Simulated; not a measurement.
# Sn2Bi2O: one candidate of a structure search, part 2 of 4

The task: take a trial cell of Sn2Bi2O to zero force and stress.

DFT PBE, scalar-relativistic, plane waves, PAW.

## Step 4: Coarse relaxation, continued

The end of the coarse run is made exact in the group found at a tolerance of 0.06 Å and reduced to its primitive cell.

The input, input.yaml:

```yaml
crystal:
  lattice:
    - [4.9669224628, 0.0, 0.0]
    - [-2.4834612314, 4.3014810314, 0.0]
    - [0.0, 0.0, 6.7546024506]
  atoms:
    - { symbol: Sn, position: [0.6666666667, 0.3333333333, 0.0] }
    - { symbol: Sn, position: [0.0, 0.0, 0.0] }
    - { symbol: Bi, position: [0.3333333333, 0.6666666667, 0.2843803442] }
    - { symbol: Bi, position: [0.3333333333, 0.6666666667, 0.7156196558] }
    - { symbol: O, position: [0.0, 0.0, 0.5] }
basis:
  ecutwfc: 420
kpoints:
  mp_grid: { grid: [6, 6, 4] }
hamiltonian:
  xc: pbe
scf:
  occupations: { method: gaussian, width: 0.1 }
  lower_state_search: "off"
output:
  forces: true
  stress: true
  eigenvalues: true
relax:
  adjacent_minimum: "off"
  f_tol: 0.04
  max_steps: 70
  cell: { stress_tol: 0.4 }
```

The run is started by

```sh
$ dft run input.yaml --threads 1 --pin off --max-ram 2560MiB --backend cpu --events-out ev --progress --plain --runs-dir out
```

Output, shortened:

```text
[...]
relax step   6: F+E_penalty+E_count = -37404.53357316 eV  Δ(F+E_penalty+E_count) = +7.583e-4 eV  max|allowed force component| = 1.288e-2 eV/Å  Δτ_max = 0.0000 Å  P = +0.009 GPa  Ω = 141.771 Å³  stress off target by 6.49e-2 GPa  SCF on the basis re-selected at this cell (its energy is not [...]
SCF converged after 4 iterations
Free energy (F): -37404.533573 eV
[...]
E sigma→0 (E₀):  -37404.528087 eV
[...]
  atoms:
    - { symbol: Sn, position: [0.6666666666666666, 0.3333333333333333, -5.1364191709690164e-20] }
    - { symbol: Sn, position: [-1.4802973661453342e-17, -2.3684757860264052e-17, -5.1364191709690164e-20] }
    - { symbol: Bi, position: [0.3333333333333333, 0.6666666666666666, 0.2761287907276061] }
    - { symbol: Bi, position: [0.3333333333333333, 0.6666666666666666, 0.7238712092723939] }
    - { symbol: O, position: [-1.4802973661453333e-17, -2.3684757860264043e-17, 0.49999999999999994] }
```

It took 53 s on 1 thread of Intel Xeon at 2.70GHz, shared host; peak memory 0.46 GiB.

(Continued in part 3 of 4.)
